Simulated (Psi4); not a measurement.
# CHClI (SMILES Cl[CH]I) at UM06-2X/def2-SVP (core potential)

Aim: the vertical doublet–quartet gap of CHClI at UM06-2X/def2-SVP (core potential), from 2 runs. 

The calculation is run with Psi4 1.11.

## Step 1: Starting point

CHClI: 4 atoms, total charge 0, spin state doublet. SMILES: `Cl[CH]I`. The coordinates come from a PBE0-D4/def2-TZVP relaxation.

Bond lengths: Cl1–C2 1.686 Å, C2–I3 2.044 Å, C2–H4 1.081 Å. Angles: Cl1–C2–I3 121.3°, Cl1–C2–H4 117.2°, I3–C2–H4 117.7°.

## Step 2: Energy and forces at UM06-2X/def2-SVP (core potential)

job.in reads:

```
memory 1.6 GB

molecule {
  0 2
  Cl
  C 1 1.686187
  I 2 2.044471 1 121.33628
  H 2 1.080549 1 117.18093 3 157.71685
  symmetry c1
}

set basis def2-SVP
set reference uks
set puream true
set e_convergence 1e-09
set d_convergence 1e-08
set scf_type pk
set dft_radial_points 99
set dft_spherical_points 590
set maxiter 200

E, wfn = gradient('m06-2x', return_wfn=True)
oeprop(wfn, 'DIPOLE', 'WIBERG_LOWDIN_INDICES', 'QUADRUPOLE')
```

On the command line:

```
psi4 job.in job.out -n 1
```

job.out:

```text
Psi4 1.11 release

gradient() will perform analytic gradient computation.

   => Loading Basis Set <=

    Name: DEF2-SVP
    Role: ORBITAL
    Keyword: BASIS

    !!!  WARNING: ECP capability is in beta. Please check occupations closely.  !!!

         ---------------------------------------------------------
                                   SCF
                              UKS Reference
                        1 Threads,   1525 MiB Core
         ---------------------------------------------------------

  ==> Geometry <==

    Molecular point group: c1
    Full point group: C1

    Geometry (in Angstrom), charge = 0, multiplicity = 2:

       Center              X                  Y                   Z               Mass
    ------------   -----------------  -----------------  -----------------  -----------------
         CL          -0.002100467884     1.262055384275    -2.123422932656    34.968852682000
         C           -0.002100467884     1.262055384275    -0.437235932656    12.000000000000
         I           -0.002100467884    -0.484188010505     0.626011769447   126.904471900000
         H            0.362379701366     2.151494836494     0.056360874932     1.007825032230

  Running in c1 symmetry.

[... 134 lines left out ...]
   @UKS iter SAD:  -793.22027075475432   -7.93220e+02   0.00000e+00
[... 3 lines left out ...]
   @UKS iter   4:  -796.24733759644892   -4.19922e-03   4.86068e-04 ADIIS/DIIS
[... 3 lines left out ...]
   @UKS iter   8:  -796.24823699779847   -2.32175e-06   4.35722e-06 DIIS
[... 3 lines left out ...]
   @UKS iter  12:  -796.24823713699357   -3.64480e-10   5.33589e-08 DIIS
[... 11 lines left out ...]
   @Spin Contamination Metric:   6.573935500E-03
[... 3 lines left out ...]
   @S   Observed:                5.000000000E-01
[... 49 lines left out ...]
    One-Electron Energy =               -1506.1577592300222932
[... 3 lines left out ...]
    VV10 Nonlocal Energy =                  0.0000000000000000
[... 26 lines left out ...]
 Dipole Z            :         43.6980558          -43.4919529            0.2061029
[... 122 lines left out ...]
 Dipole Z            :         43.6980558          -43.4919529            0.2061029
[... 9 lines left out ...]
 ------------------------------------------------------------------------------------

  Wiberg Bond Indices using Orthogonal Lowdin Orbitals:

  Total Bond Index:
  Irrep: 1 Size: 4 x 4

                 1                   2                   3                   4

    1     0.00000000000000     1.45681845114581     0.12399290426624     0.04789471922989
    2     1.45681845114581     0.00000000000000     1.33806961207192     1.01811736114938
    3     0.12399290426624     1.33806961207192     0.00000000000000     0.04937631918792
    4     0.04789471922989     1.01811736114938     0.04937631918792     0.00000000000000

  Alpha Contribution:
  Irrep: 1 Size: 4 x 4

                 1                   2                   3                   4

    1     0.00000000000000     0.65626951772882     0.05186672147229     0.02457724259595
    2     0.65626951772882     0.00000000000000     0.62471228809926     0.52675066857147
    3     0.05186672147229     0.62471228809926     0.00000000000000     0.02510133791070
    4     0.02457724259595     0.52675066857147     0.02510133791070     0.00000000000000

  Beta Contribution:
  Irrep: 1 Size: 4 x 4

                 1                   2                   3                   4

    1     0.00000000000000     0.80054893341699     0.07212618279396     0.02331747663394
    2     0.80054893341699     0.00000000000000     0.71335732397267     0.49136669257791
    3     0.07212618279396     0.71335732397267     0.00000000000000     0.02427498127722
    4     0.02331747663394     0.49136669257791     0.02427498127722     0.00000000000000

  Atomic Valences:

 #  #
 Irrep: 1
      1:    1.628706074641941
      2:    3.813005424367112
      3:    1.511438835526086
      4:    1.115388399567188

    Psi4 run time: 0:00:24.20
```

Run time: 26 s. Hardware: 1 thread of Intel Xeon Platinum 8375C at 2.90GHz (Ice Lake), shared host; peak memory 1.1 GiB.

## Step 3: The quartet at the same level

chcli.xyz reads:

```xyz
4
CHClI
Cl    -1.529900     0.107400    -0.630600
C      0.011600     0.214700     0.044300
I      0.942400    -1.424700     0.835400
H      0.631300     1.042400    -0.269500
```

run_ase.py reads:

```python
import numpy as np
from ase.calculators.psi4 import Psi4
from ase.io import read

mol = read('chcli.xyz')
calc = Psi4(atoms=mol, method='m06-2x', basis='def2-SVP', memory='1600MB', num_threads=1, charge=0, multiplicity=4, label='chcli', reference='uks')
calc.psi4.set_options({'puream': True, 'e_convergence': 1e-09, 'd_convergence': 1e-08, 'scf_type': 'pk', 'dft_radial_points': 99, 'dft_spherical_points': 590, 'maxiter': 200})
mol.calc = calc

forces = mol.get_forces()
print(f'energy: {mol.get_potential_energy():.6f} eV')
print('forces / eV A^-1')
print(np.round(forces, 5))
```

On the command line:

```
python run_ase.py
```

chcli.dat, shortened:

```text
[...]
    !!!  WARNING: ECP capability is in beta. Please check occupations closely.  !!!
[...]
  Running in c1 symmetry.
[...]
   @UKS iter   1:  -795.91628775859226   -2.70040e+00   8.07608e-03 ADIIS/DIIS
[...]
   @UKS iter  17:  -796.07676830409105   -8.97808e-09   8.09138e-08 DIIS
[...]
  -Total Gradient:
     Atom            X                  Y                   Z
    ------   -----------------  -----------------  -----------------
       1        0.024479670774    -0.000576095999     0.008721529561
       2        0.035092775684    -0.082415976876     0.038374837054
       3       -0.054731924578     0.099035868487    -0.050154929152
       4       -0.004913862410    -0.016123278366     0.003020570237
[...]
```

The script printed:

```text
energy: -21662.352247 eV
forces / eV A^-1
[[-1.2588   0.02962 -0.44848]
 [-1.80454  4.238   -1.97331]
 [ 2.81443 -5.09263  2.57907]
 [ 0.25268  0.82909 -0.15532]]
```

It took 33 s on 1 thread of Intel Xeon Platinum 8375C at 2.90GHz (Ice Lake), shared host; peak memory 1.1 GiB.

## Step 4: Summary of results

At UM06-2X/def2-SVP (core potential):

```
                                        quantity          value
                           doublet: total energy  -796.24824 Eh
                          doublet: dipole moment         0.74 D
     doublet: HOMO energy (highest over α and β)       -7.12 eV
      doublet: LUMO energy (lowest over α and β)       -1.26 eV
                                   doublet: ⟨S²⟩          0.757
               doublet: largest force on an atom     0.391 eV/Å
                           quartet: total energy  -796.07677 Eh
                          quartet: dipole moment         1.33 D
     quartet: HOMO energy (highest over α and β)       -4.19 eV
                                   quartet: ⟨S²⟩          3.758
               quartet: largest force on an atom     6.365 eV/Å
vertical energy of the quartet above the doublet       4.666 eV
```

**Reading.** At this shape the quartet lies 4.67 eV (108 kcal/mol) above the doublet. The largest force (doublet) is 0.39 eV/Å: the shape isn't a stationary point for this species at this level.
